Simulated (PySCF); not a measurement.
**M06-L/def2-SVPD run of C2H2BrN (bromoacetonitrile)**

Aim: the energy change on altering one bond length of C2H2BrN (bromoacetonitrile) at M06-L/def2-SVPD, from 2 runs. 

The results are computed with PySCF 2.14.0.

2 further runs of the same task are left out: 2 set aside as unsound or not needed.

### Step 1. The system as given

The species is C2H2BrN (6 atoms), meant as a singlet with charge 0. As SMILES, `N#CCBr`. Geometry: relaxed at PBE0-D4/def2-TZVP.

Bond lengths: N1–C2 1.149 Å, C2–C3 1.444 Å, C3–Br4 1.940 Å, C3–H5 1.088 Å, C3–H6 1.088 Å. Angles: N1–C2–C3 179.0°, C2–C3–Br4 111.4°, C2–C3–H5 110.5°, C2–C3–H6 110.5°, Br4–C3–H5 107.2°, Br4–C3–H6 107.2°, H5–C3–H6 109.9°.

### Step 2. A single-point energy at M06-L/def2-SVPD

geometry.xyz reads:

```xyz
6
C2H2BrN
N      0.466200    -1.957100     0.836200
C      0.272900    -0.905000     0.416300
C      0.051500     0.425400    -0.099600
Br    -1.556700     0.505200    -1.181800
H      0.881600     0.732400    -0.733000
H     -0.073400     1.135200     0.715800
```

calc.py reads:

```python
from pyscf import gto, dft

system = gto.Mole()
system.atom = 'geometry.xyz'
system.max_memory = 1860
system.spin = 0
system.verbose = 4
system.basis = 'def2-svpd'
system.charge = 0
system.build()

myscf = dft.RKS(system, xc='m06-l')
myscf.grids.level = 5
myscf.conv_tol = 1e-10
myscf.kernel()
if not myscf.converged:
    myscf = myscf.newton().run(myscf.mo_coeff, myscf.mo_occ)

energy = myscf.e_tot
print('E = %.10f Eh' % energy)
```

The run is started by

```bash
$ OMP_NUM_THREADS=1 python calc.py
```

Standard output:

```text
PySCF version 2.14.0

[... 76 lines left out ...]
converged SCF energy = -2705.78183138129
E = -2705.7818313813 Eh
```

It took 32 s on 1 thread of Intel Xeon Platinum 8488C (Sapphire Rapids), shared host; peak memory 0.67 GiB.

### Step 3. The distorted shape

run.py reads:

```python
from pyscf import gto, dft

mol = gto.M(
    atom='''
N    0.576900  -2.622301   1.094150
C    0.383600  -1.570201   0.674250
C    0.051500   0.425400  -0.099600
Br  -1.556700   0.505200  -1.181800
H    0.881600   0.732400  -0.733000
H   -0.073400   1.135200   0.715800
''',
    basis='def2-svpd',
    verbose=3,
    max_memory=1860,
)

mf = dft.RKS(mol)
mf.xc = 'm06-l'
mf.conv_tol = 1e-10
mf.grids.level = 5
mf.kernel()
if not mf.converged:
    mf = mf.newton().run(mf.mo_coeff, mf.mo_occ)

energy = mf.e_tot
print('E(%s) = %.9f' % ('M06-L', energy))
```

The run is started by

```bash
$ OMP_NUM_THREADS=1 python run.py
```

Standard output:

```text
converged SCF energy = -2705.67643875869
E(M06-L) = -2705.676438759
```

It took 33 s on 1 thread of Intel Xeon Platinum 8488C (Sapphire Rapids), shared host; peak memory 0.67 GiB.

### Step 4. Outcome

Level: M06-L/def2-SVPD.

| quantity | value |
| --- | --- |
| first shape: total energy | -2705.78183 Eh |
| first shape: dipole moment | 3.34 D |
| first shape: HOMO energy | -7.73 eV |
| first shape: LUMO energy | -2.22 eV |
| first shape: HOMO–LUMO gap | 5.51 eV |
| distorted shape: total energy | -2705.67644 Eh |
| distorted shape: dipole moment | 4.68 D |
| distorted shape: HOMO energy | -8.03 eV |
| distorted shape: LUMO energy | -4.04 eV |
| distorted shape: HOMO–LUMO gap | 3.98 eV |
| energy change with the C2–C3 bond stretched from 1.444 to 2.166 Å | 2.868 eV |

**Reading.** With the C2–C3 bond stretched from 1.444 to 2.166 Å the energy rises by 2.87 eV (66 kcal/mol). The first shape isn't relaxed at this level, so the change isn't measured from a minimum. A restricted reference can't describe the breaking bond well at this length. Mulliken charges (first shape) run from -0.31 on C3 to +0.19 on H5; in a basis this large or diffuse they mean little. Mulliken charges (distorted shape) run from -0.29 on C2 to +0.17 on H5; in a basis this large or diffuse they mean little.
